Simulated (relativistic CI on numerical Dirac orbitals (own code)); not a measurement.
**Rf⁴⁵⁺: one ion under different settings**

Aim: see what numerical and physical settings do to the SCF, the total energy and the lowest levels of Rf⁴⁵⁺.

Program: relativistic CI on numerical Dirac orbitals (own code) version 3. Level of theory: Dirac-Coulomb-Breit CI, KLI orbitals optimised for each configuration, model QED (radiative potential, 1s self-energy scaled to tabulated hydrogen-like ionisation energies), numerical settings as typed. These are calculated values, not measurements, unless marked.

## Step 1: What is computed

```
ion            : Rf⁴⁵⁺ (Rf XLVI)
nuclear charge : 104
electrons      : 59
isotope        : A = 267
```

## Step 2: The usual input

The run's settings:

```ini
atom Rf  Z=104  charge=45  electrons=59
nucleus A=267  rms_radius_fm=5.9532
hamiltonian dirac-coulomb  breit=on  qed=on  c_scale=1
orbitals kli  potential=per-configuration
slater_scale 1
correlation none
mixing on
grid step=0.0125 r_max=3.2
scf mixing=0.4 start=green max_iterations=150 tolerance=2e-08 node_fill=0.05
configurations
  [Kr] 4d10 4f13
  [Kr] 4d9 4f14
end
```

Run with:

```sh
python run_levels.py task.json out
```

One command runs all members of the session, one after another, from task.json.

The program writes no log. Results of the run, from its result record (rounded, main fields):

```text
{
  "status": "converged",
  "levels [i, E_cm, J2, conf, term, w_term, w_jj]": [
    [0, 0, 7, "4d10 4f13", "2F*", 1, 1],
    [1, 199105.71, 5, "4d10 4f13", "2F*", 1, 1],
    [2, 3688502, 5, "4d9 4f14", "2D", 1, 1],
    [3, 4390773.3, 3, "4d9 4f14", "2D", 1, 1]
  ],
  "total_energy [Ha]": -37438.752581,
  "n_levels_all": 4,
  "overlap": 1.18652e-11,
  "scf_iterations": [11, 11],
  "orbital_energies [Ha]": {"1s": -5835.47, "2s": -1197.65, "2p1/2": -1164.19, "2p3/2": -900.282, "3s": -361.1, "3p1/2": -345.335, "3p3/2": -282.276, "3d3/2": -257.767, "3d5/2": -246.012, "4s": -142.668, "4p1/2": -135.194, "4p3/2": -117.03, "4d3/2": -105.377, "4d5/2": -102.135, "4f5/2": -87.046, "4f7/2": -86.0836},
  "configurations [conf, odd, states, E_av_Ha, breit_Ha, qed_Ha]": [
    ["4d10 4f13", 1, 14, -37539.5618, 58.55, 42.64],
    ["4d9 4f14", 0, 10, -37521.79017, 58.48, 42.64]
  ],
  "scf_steps of the first configuration [iteration, E_Ha, residual, outer_eigenvalue_Ha]": [
    [1, -36905.31677, 9.99, -170.6],
    [2, -37371.4379, 5.32, -126.1],
    [3, -37536.31772, 0.515, -85.89],
    [4, -37538.96899, 0.348, -88.59],
    [5, -37539.5613, 0.0233, -86.23],
    [6, -37539.56142, 0.000885, -86.09],
    [7, -37539.56177, 0.00018, -86.08],
    [8, -37539.5618, 1.12e-05, -86.08],
    [9, -37539.5618, 8.26e-06, -86.08],
    [10, -37539.5618, 4.07e-08, -86.08],
    [11, -37539.5618, 3.84e-09, -86.08]
  ]
}
```

Run time: 0.14 s. Hardware: 1 thread of Intel Xeon Platinum 8488C, shared host.

## Step 3: Breit term off

Settings: those of step 2 with these lines changed.

```diff
@@ -2,3 +2,3 @@
 nucleus A=267  rms_radius_fm=5.9532
-hamiltonian dirac-coulomb  breit=on  qed=on  c_scale=1
+hamiltonian dirac-coulomb  breit=off  qed=on  c_scale=1
 orbitals kli  potential=per-configuration
```

Result record:

```text
{
  "status": "converged",
  "levels [i, E_cm, J2, conf, term, w_term]": [
    [0, 0, 7, "4d10 4f13", "2F*", 1],
    [1, 204642.73, 5, "4d10 4f13", "2F*", 1],
    [2, 3702051.8, 5, "4d9 4f14", "2D", 1],
    [3, 4415563.9, 3, "4d9 4f14", "2D", 1]
  ],
  "total_energy [Ha]": -37497.318365,
  "n_levels_all": 4,
  "overlap": 1.18652e-11,
  "scf_iterations": [11, 11],
  "orbital_energies [Ha]": {"1s": -5835.47, "2s": -1197.65, "2p1/2": -1164.19, "2p3/2": -900.282, "3s": -361.1, "3p1/2": -345.335, "3p3/2": -282.276, "3d3/2": -257.767, "3d5/2": -246.012, "4s": -142.668, "4p1/2": -135.194, "4p3/2": -117.03, "4d3/2": -105.377, "4d5/2": -102.135, "4f5/2": -87.046, "4f7/2": -86.0836},
  "configurations [conf, odd, states, E_av_Ha, breit_Ha, qed_Ha]": [
    ["4d10 4f13", 1, 14, -37539.5618, 0, 42.64],
    ["4d9 4f14", 0, 10, -37521.79017, 0, 42.64]
  ],
  "scf_steps of the first configuration [iteration, E_Ha, residual, outer_eigenvalue_Ha]": [
    [1, -36905.31677, 9.99, -170.6],
    [2, -37371.4379, 5.32, -126.1],
    [3, -37536.31772, 0.515, -85.89],
    [4, -37538.96899, 0.348, -88.59],
    [5, -37539.5613, 0.0233, -86.23],
    [6, -37539.56142, 0.000885, -86.09],
    [7, -37539.56177, 0.00018, -86.08],
    [8, -37539.5618, 1.12e-05, -86.08],
    [9, -37539.5618, 8.26e-06, -86.08],
    [10, -37539.5618, 4.07e-08, -86.08],
    [11, -37539.5618, 3.84e-09, -86.08]
  ]
}
```

Wall time 0.12 s (1 thread of Intel Xeon Platinum 8488C, shared host).

## Step 4: Slater scale 0.6, nuclear radius 7.7392, Breit term off

Settings: those of step 3 with these lines changed.

```diff
@@ -1,6 +1,6 @@
 atom Rf  Z=104  charge=45  electrons=59
-nucleus A=267  rms_radius_fm=5.9532
+nucleus A=267  rms_radius_fm=7.7392
 hamiltonian dirac-coulomb  breit=off  qed=on  c_scale=1
 orbitals kli  potential=per-configuration
-slater_scale 1
+slater_scale 0.6
 correlation none
```

Result record:

```text
{
  "status": "converged",
  "levels [i, E_cm, J2, conf, term, w_term]": [
    [0, 0, 7, "4d10 4f13", "2F*", 1],
    [1, 204225.28, 5, "4d10 4f13", "2F*", 1],
    [2, 3702435.5, 5, "4d9 4f14", "2D", 1],
    [3, 4415210.9, 3, "4d9 4f14", "2D", 1]
  ],
  "total_energy [Ha]": -37471.931128,
  "n_levels_all": 4,
  "overlap": 1.18528e-11,
  "scf_iterations": [11, 11],
  "orbital_energies [Ha]": {"1s": -5825.85, "2s": -1195.79, "2p1/2": -1163.96, "2p3/2": -900.338, "3s": -360.648, "3p1/2": -345.272, "3p3/2": -282.293, "3d3/2": -257.783, "3d5/2": -246.025, "4s": -142.535, "4p1/2": -135.175, "4p3/2": -117.035, "4d3/2": -105.381, "4d5/2": -102.138, "4f5/2": -87.0487, "4f7/2": -86.0862},
  "configurations [conf, odd, states, E_av_Ha, breit_Ha, qed_Ha]": [
    ["4d10 4f13", 1, 14, -37513.73197, 0, 42.2],
    ["4d9 4f14", 0, 10, -37495.95909, 0, 42.2]
  ],
  "scf_steps of the first configuration [iteration, E_Ha, residual, outer_eigenvalue_Ha]": [
    [1, -36879.7128, 9.99, -170.6],
    [2, -37345.66873, 5.32, -126.1],
    [3, -37510.48847, 0.515, -85.9],
    [4, -37513.13907, 0.348, -88.59],
    [5, -37513.73146, 0.0233, -86.24],
    [6, -37513.73159, 0.000885, -86.09],
    [7, -37513.73194, 0.000179, -86.08],
    [8, -37513.73196, 1.12e-05, -86.09],
    [9, -37513.73197, 8.25e-06, -86.09],
    [10, -37513.73197, 4.08e-08, -86.09],
    [11, -37513.73197, 3.84e-09, -86.09]
  ]
}
```

Run time: 0.12 s. Hardware: 1 thread of Intel Xeon Platinum 8488C, shared host.

The changed nuclear radius is not that of the isotope named.

## Step 5: Start potential bare, nuclear radius 7.7392

The run's settings:

```ini
atom Rf  Z=104  charge=45  electrons=59
nucleus A=267  rms_radius_fm=7.7392
hamiltonian dirac-coulomb  breit=on  qed=on  c_scale=1
orbitals kli  potential=per-configuration
slater_scale 1
correlation none
mixing on
grid step=0.0125 r_max=3.2
scf mixing=0.4 start=bare max_iterations=150 tolerance=2e-08 node_fill=0.05
configurations
  [Kr] 4d10 4f13
  [Kr] 4d9 4f14
end
```

Result record:

```text
{
  "status": "converged",
  "levels [i, E_cm, J2, conf, term, w_term]": [
    [0, 0, 7, "4d10 4f13", "2F*", 1],
    [1, 199137.75, 5, "4d10 4f13", "2F*", 1],
    [2, 3688742.3, 5, "4d9 4f14", "2D", 1],
    [3, 4391108.1, 3, "4d9 4f14", "2D", 1]
  ],
  "total_energy [Ha]": -37413.48491,
  "n_levels_all": 4,
  "overlap": 1.18529e-11,
  "scf_iterations": [12, 12],
  "orbital_energies [Ha]": {"1s": -5825.85, "2s": -1195.79, "2p1/2": -1163.96, "2p3/2": -900.338, "3s": -360.648, "3p1/2": -345.272, "3p3/2": -282.293, "3d3/2": -257.783, "3d5/2": -246.025, "4s": -142.535, "4p1/2": -135.175, "4p3/2": -117.035, "4d3/2": -105.381, "4d5/2": -102.138, "4f5/2": -87.0487, "4f7/2": -86.0862},
  "configurations [conf, odd, states, E_av_Ha, breit_Ha, qed_Ha]": [
    ["4d10 4f13", 1, 14, -37513.73197, 58.44, 42.2],
    ["4d9 4f14", 0, 10, -37495.95909, 58.36, 42.2]
  ],
  "scf_steps of the first configuration [iteration, E_Ha, residual, outer_eigenvalue_Ha]": [
    [1, -36040.81532, 17.6, -341.1],
    [2, -37049.95701, 10.7, -218.6],
    [3, -37471.43652, 2.22, -81.18],
    [4, -37500.95883, 1.46, -95.77],
    [5, -37513.657, 0.11, -86.88],
    [6, -37513.73339, 0.00627, -86.07],
    [7, -37513.7306, 0.00531, -86.06],
    [8, -37513.73197, 4.83e-05, -86.09],
    [9, -37513.73197, 1.7e-05, -86.09],
    [10, -37513.73197, 3.36e-07, -86.09],
    [11, -37513.73197, 9.56e-08, -86.09],
    [12, -37513.73197, 3.35e-10, -86.09]
  ]
}
```

Run time: 0.14 s. Hardware: 1 thread of Intel Xeon Platinum 8488C, shared host.

The changed nuclear radius is not that of the isotope named.

## Step 6: Nuclear radius 6.5486, start potential previous

The run's settings:

```ini
atom Rf  Z=104  charge=45  electrons=59
nucleus A=267  rms_radius_fm=6.5486
hamiltonian dirac-coulomb  breit=on  qed=on  c_scale=1
orbitals kli  potential=per-configuration
slater_scale 1
correlation none
mixing on
grid step=0.0125 r_max=3.2
scf mixing=0.4 start=previous max_iterations=150 tolerance=2e-08 node_fill=0.05
configurations
  [Kr] 4d10 4f13
  [Kr] 4d9 4f14
end
```

Result record:

```text
{
  "status": "converged",
  "levels [i, E_cm, J2, conf, term, w_term]": [
    [0, 0, 7, "4d10 4f13", "2F*", 1],
    [1, 199116.16, 5, "4d10 4f13", "2F*", 1],
    [2, 3688580.4, 5, "4d9 4f14", "2D", 1],
    [3, 4390882.6, 3, "4d9 4f14", "2D", 1]
  ],
  "total_energy [Ha]": -37430.506302,
  "n_levels_all": 4,
  "overlap": 1.17667e-11,
  "scf_iterations": [10, 7],
  "orbital_energies [Ha]": {"1s": -5832.34, "2s": -1197.04, "2p1/2": -1164.11, "2p3/2": -900.3, "3s": -360.953, "3p1/2": -345.315, "3p3/2": -282.282, "3d3/2": -257.772, "3d5/2": -246.016, "4s": -142.625, "4p1/2": -135.188, "4p3/2": -117.032, "4d3/2": -105.378, "4d5/2": -102.136, "4f5/2": -87.0469, "4f7/2": -86.0845},
  "configurations [conf, odd, states, E_av_Ha, breit_Ha, qed_Ha]": [
    ["4d10 4f13", 1, 14, -37531.13155, 58.52, 42.5],
    ["4d9 4f14", 0, 10, -37513.35951, 58.44, 42.49]
  ],
  "scf_steps of the first configuration [iteration, E_Ha, residual, outer_eigenvalue_Ha]": [
    [1, -37321.05275, 5.39, -67.6],
    [2, -37485.63788, 2.18, -76.83],
    [3, -37530.78958, 0.193, -86.22],
    [4, -37531.124, 0.0468, -86.21],
    [5, -37531.13136, 0.00318, -86.11],
    [6, -37531.13155, 0.000296, -86.08],
    [7, -37531.13157, 9.87e-05, -86.08],
    [8, -37531.13155, 7.49e-07, -86.08],
    [9, -37531.13155, 7.69e-07, -86.08],
    [10, -37531.13155, 1.15e-08, -86.08]
  ]
}
```

Run time: 0.11 s. Hardware: 1 thread of Intel Xeon Platinum 8488C, shared host.

The changed nuclear radius is not that of the isotope named.

## Step 7: Comparison

| setting | total energy less usual (Ha) | largest shift of a level among the lowest eight of both runs, same label and place (cm⁻¹) | SCF iterations | time | lowest level | kind of change |
| --- | --- | --- | --- | --- | --- | --- |
| usual | 0 | 0 | 22 | 0.14 s | 4f13 2F°7/2 | - |
| Breit term off | -58.6 | 24800 | 22 | 0.12 s | 4f13 2F°7/2 | model term |
| Slater scale 0.6, nuclear radius 7.7392, Breit term off | -33.2 | 24400 | 22 | 0.12 s | 4f13 2F°7/2 | unphysical constant |
| start potential bare, nuclear radius 7.7392 | 25.3 | 335 | 24 | 0.14 s | 4f13 2F°7/2 | unphysical constant |
| nuclear radius 6.5486, start potential previous | 8.25 | 109 | 17 | 0.11 s | 4f13 2F°7/2 | unphysical constant |

## Step 8: What came out

| quantity | value |
| --- | --- |
| lowest level, usual settings | 4f13 2F°7/2 |
| total energy | -37438.7526 Ha |
| first excitation | 199106 cm⁻¹ |

In words: Among the runs whose levels can be followed, they move most under «Breit term off» (model term), by up to 24800 cm⁻¹. Only the listed configurations are in the model. The first configuration was taken from a lighter ion with as many electrons.
